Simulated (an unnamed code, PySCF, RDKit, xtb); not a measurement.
# C2H10BOPSi: ranking a sample of isomers, part 3 of 3

A sample of isomers of C2H10BOPSi is drawn. Aim: find which of them has the lowest free energy at 298.15 K, then its properties. The sample is small against all isomers, and the most stable one of this formula need not be in it.

xtb, the unnamed code and PySCF; isolated molecules.

## Step 15: NMR shieldings (GIAO PBE0/pcSseg-1)

An in-house driver calls PySCF's response routines at GIAO PBE0/pcSseg-1; it has no typed input.

Standard output:

```text
coarse grid: 13792 points
cycle   1  E = -812.5296060065  dE =  2.720e-01  |g| = 7.895e-01  |ddm| = 3.422e+00
cycle   2  E = -812.3632449950  dE =  1.664e-01  |g| = 1.209e+00  |ddm| = 1.639e+00
cycle   3  E = -812.6529501130  dE = -2.897e-01  |g| = 1.249e-01  |ddm| = 1.159e+00
cycle   4  E = -812.6561664863  dE = -3.216e-03  |g| = 3.860e-02  |ddm| = 1.385e-01
cycle   5  E = -812.6565129419  dE = -3.465e-04  |g| = 7.739e-03  |ddm| = 3.933e-02
cycle   6  E = -812.6565300502  dE = -1.711e-05  |g| = 3.221e-03  |ddm| = 1.574e-02
cycle   7  E = -812.6565330243  dE = -2.974e-06  |g| = 4.596e-04  |ddm| = 4.656e-03
final grid: 122408 points
cycle   8  E = -812.6977537801  dE = -2.783e-05  |g| = 8.268e-03  |ddm| = 2.493e-02
cycle   9  E = -812.6977435408  dE =  1.024e-05  |g| = 1.070e-02  |ddm| = 1.537e-02
cycle  10  E = -812.6977695454  dE = -2.600e-05  |g| = 9.856e-04  |ddm| = 9.351e-03
cycle  11  E = -812.6977697344  dE = -1.890e-07  |g| = 1.714e-04  |ddm| = 8.696e-04
cycle  12  E = -812.6977697398  dE = -5.306e-09  |g| = 6.716e-05  |ddm| = 2.566e-04
cycle  13  E = -812.6977697411  dE = -1.349e-09  |g| = 1.702e-05  |ddm| = 1.152e-04
cycle  14  E = -812.6977697412  dE = -7.981e-11  |g| = 2.104e-06  |ddm| = 1.994e-05
converged SCF energy = -812.6977697412

GIAO shielding tensors (ppm)
atom      isotropic    diamagn.    paramagn.     s11        s22        s33       span
  0 C      168.253     254.828     -86.575    147.807    174.865    182.089     34.282
  1 C      165.849     252.325     -86.476    147.186    167.562    182.799     35.613
  2 B        7.081     193.204    -186.123    -64.750    -36.186    122.178    186.928
  3 O      305.480     389.238     -83.759    260.647    317.550    338.242     77.595
  4 P      488.135     970.429    -482.294    432.912    462.834    568.659    135.747
  5 Si     365.246     878.046    -512.800    311.023    342.551    442.166    131.143
  6 H       30.140      33.408      -3.268     26.605     28.643     35.172      8.567
  7 H       30.480      30.986      -0.506     26.514     28.352     36.572     10.058
  8 H       29.474      34.312      -4.838     24.408     29.565     34.450     10.042
  9 H       29.989      29.791       0.198     25.987     28.725     35.256      9.269
 10 H       29.832      28.869       0.962     25.647     29.797     34.051      8.404
 11 H       30.444      30.542      -0.098     27.440     28.528     35.363      7.923
 12 H       28.766      31.168      -2.402     24.295     26.727     35.276     10.980
 13 H       25.872      26.968      -1.097     21.893     24.527     31.194      9.301
 14 H       26.102      30.031      -3.929     22.821     25.138     30.346      7.524
 15 H       30.657      30.491       0.167     23.218     26.294     42.460     19.242
```

Isotropic shieldings, averaged over atoms that the bond graph makes equivalent (absolute, not shifts):

```csv
atoms,shielding (ppm)
"C1, C2",167.1
B3,7.1
O4,305.5
P5,488.1
Si6,365.2
"H7, H8, H9, H10, H11, H12",30.06
H13,28.77
"H14, H15",25.99
H16,30.66
```

## Step 16: The cation at the same geometry (PBE0/def2-SVPD)

The input, input.yaml:

```yaml
crystal:
  periodic: [false, false, false]
  atoms:
    - {symbol: C, position_ang: [1.117604, -0.304259, 0.441353]}
    - {symbol: C, position_ang: [1.022429, -3.007199, 0.015519]}
    - {symbol: B, position_ang: [1.004745, -1.534668, -0.534889]}
    - {symbol: O, position_ang: [-0.391891, 1.720424, -2.121686]}
    - {symbol: P, position_ang: [0.929011, -1.181749, -2.410217]}
    - {symbol: Si, position_ang: [-0.886865, 0.157667, -2.460631]}
    - {symbol: H, position_ang: [0.517312, -0.463747, 1.354082]}
    - {symbol: H, position_ang: [2.169484, -0.252963, 0.784960]}
    - {symbol: H, position_ang: [0.861564, 0.674826, 0.009903]}
    - {symbol: H, position_ang: [1.597469, -3.112496, 0.950705]}
    - {symbol: H, position_ang: [1.353430, -3.770345, -0.705075]}
    - {symbol: H, position_ang: [-0.028082, -3.251892, 0.272057]}
    - {symbol: H, position_ang: [0.368467, -2.377282, -2.947765]}
    - {symbol: H, position_ang: [-1.493958, 0.017826, -3.819076]}
    - {symbol: H, position_ang: [-1.924868, -0.138528, -1.438921]}
    - {symbol: H, position_ang: [0.391814, 2.024475, -2.596250]}
basis:
  gaussian:
    orbitals: def2-SVPD
total_charge: 1
magnetization:
  spin_polarized: true
  initial_magnetization: 1
hamiltonian:
  xc: {name: PBE0}
```

The run is started by

```bash
$ dft run input.yaml --threads 4 --pin off --max-ram 7830MiB --events-out events.jsonl --progress --plain --runs-dir runs
```

Standard output, cut to the lines that bear on the results:

```text
Warning: RAYON_NUM_THREADS=4 ignored (pool sized by the plan → 4); use --threads N
Functional definition: PBE0
  name "PBE0"
[...]
1812 factors; their error is unknown
[...]
mean field -22098.40983927 eV, -812.1015827531 hartree, gradient 3.0e-5 eV, S^2 0.756760; 2 other end points of the search recorded, 0 dependent functions left out
reference -22098.40988658 eV, -812.1015844916 hartree; 32, 31 occupied and 179, 180 virtual orbitals, 1812 factors
Total energy: -22098.40988658 eV, -812.1015844916 hartree
```

It took 12 s on 4 threads of Arm Neoverse V1, shared host; peak memory 0.89 GiB.

Difference from the parent: 9.00 eV.

## Step 17: The anion at the same geometry (PBE0/def2-SVPD)

input.yaml, as its differences from that of step 16:

```diff
@@ -22,3 +22,7 @@
     orbitals: def2-SVPD
-total_charge: 1
+scf:
+  lower_state_search: off
+total_charge: -1
+hamiltonian:
+  xc: pbe0
 magnetization:
@@ -26,3 +30 @@
   initial_magnetization: 1
-hamiltonian:
-  xc: {name: PBE0}
```

The run is started by

```bash
$ dft run input.yaml --threads 4 --pin off --max-ram 7830MiB --events-out events.jsonl --progress --plain --runs-dir runs
```

Standard output, cut to the lines that bear on the results:

```text
Warning: RAYON_NUM_THREADS=4 ignored (pool sized by the plan → 4); use --threads N
Functional definition: PBE0
  name "PBE0"
[...]
1812 factors; their error is unknown
[...]
mean field -22106.86604876 eV, -812.4123427200 hartree, gradient 1.8e-6 eV, S^2 0.757430; 0 other end points of the search recorded, 0 dependent functions left out
reference -22106.86610166 eV, -812.4123446640 hartree; 33, 32 occupied and 178, 179 virtual orbitals, 1812 factors
Total energy: -22106.86610166 eV, -812.4123446640 hartree
Checks for a lower state left out: stability, starts, cluster_reference, orbital_swaps, neighbouring_geometries, increment
```

Wall time 6.6 s (4 threads of Arm Neoverse V1, shared host); peak memory 0.78 GiB.

Parent less the species with the added electron: -0.54 eV. The extra electron isn't bound at this geometry, so the number measures the basis, not the molecule.

## Step 18: The triplet at the same geometry (PBE0/def2-SVPD)

input.yaml, as its differences from that of step 17:

```diff
@@ -1 +1,3 @@
+basis:
+  gaussian: {orbitals: def2-SVPD}
 crystal:
@@ -19,12 +21,3 @@
     - {symbol: H, position_ang: [0.391814, 2.024475, -2.596250]}
-basis:
-  gaussian:
-    orbitals: def2-SVPD
-scf:
-  lower_state_search: off
-total_charge: -1
-hamiltonian:
-  xc: pbe0
-magnetization:
-  spin_polarized: true
-  initial_magnetization: 1
+hamiltonian: {xc: {name: PBE0}}
+magnetization: {spin_polarized: true, initial_magnetization: 2}
```

The run is started by

```bash
$ dft run input.yaml --threads 4 --pin off --max-ram 7830MiB --events-out events.jsonl --progress --plain --runs-dir runs
```

Standard output, cut to the lines that bear on the results:

```text
Warning: RAYON_NUM_THREADS=4 ignored (pool sized by the plan → 4); use --threads N
Functional definition: PBE0
  name "PBE0"
[...]
1812 factors; their error is unknown
[...]
mean field -22103.15969407 eV, -812.2761366972 hartree, gradient 4.4e-5 eV, S^2 2.007292; 4 other end points of the search recorded, 0 dependent functions left out
reference -22103.15974596 eV, -812.2761386043 hartree; 33, 31 occupied and 178, 180 virtual orbitals, 1812 factors
Total energy: -22103.15974596 eV, -812.2761386043 hartree
```

It took 13 s on 4 threads of Arm Neoverse V1, shared host; peak memory 0.89 GiB.

It lies 4.25 eV above the singlet.

## Step 19: Results

What follows sums up all 3 parts.

| quantity | value |
| --- | --- |
| lowest structure found | CB(C)[P@H][SiH2]O, singlet |
| next finalist | COB(C)[P@H][SiH3], singlet, 12.0 kcal/mol higher in G |
| share at equilibrium, among the finalists | 100.0 % |
| funnel | 16 starts, 16 minima at GFN2-xTB, 10 screening runs, 3 relaxed, 3 ranked |
| dipole moment (PBE0/def2-SVPD) | 0.84 D |
| HOMO energy (PBE0/def2-SVPD) | -7.16 eV |
| LUMO energy (PBE0/def2-SVPD) | -0.96 eV |
| HOMO–LUMO gap (PBE0/def2-SVPD) | 6.21 eV |
| lowest excitation (TD-PBE0/def2-SVPD) | 5.00 eV (f = 0.046) |
| strongest of the states computed, same level | 5.83 eV (f = 0.101) |
| lowest triplet excitation, same level, Tamm-Dancoff | 4.18 eV |
| vertical ionisation energy | 9.00 eV |
| vertical electron affinity | -0.54 eV (unbound: the value depends on the basis) |
| vertical triplet less singlet | +4.25 eV |

What this shows: The lowest structure found is `CB(C)[P@H][SiH2]O`. The margin of 12.0 kcal/mol over the next finalist is beyond the usual error of the last level; it says nothing of structures that weren't ranked. r2SCAN-D4/def2-SVP, B3LYP-D3(BJ)/def2-SVP, HF/def2-SVP and MP2/def2-SVP already put its bonding pattern lowest among the structures in one piece; GFN2-xTB favours the singlet CCOB[P@H][SiH3] (c961b, not a finalist); HF/STO-3G favours the singlet COB(C)[P@H][SiH3]. 8 minima inside the window were never screened. The search is not exhaustive (a finite list of starts, one conformer a finalist), so a lower isomer can't be ruled out. Only 4 drawn patterns were tried, so whole families of isomers are missing, and the result ranks this sample alone. The lowest isomer need not be the one that is made and kept in a bottle, which depends on barriers.
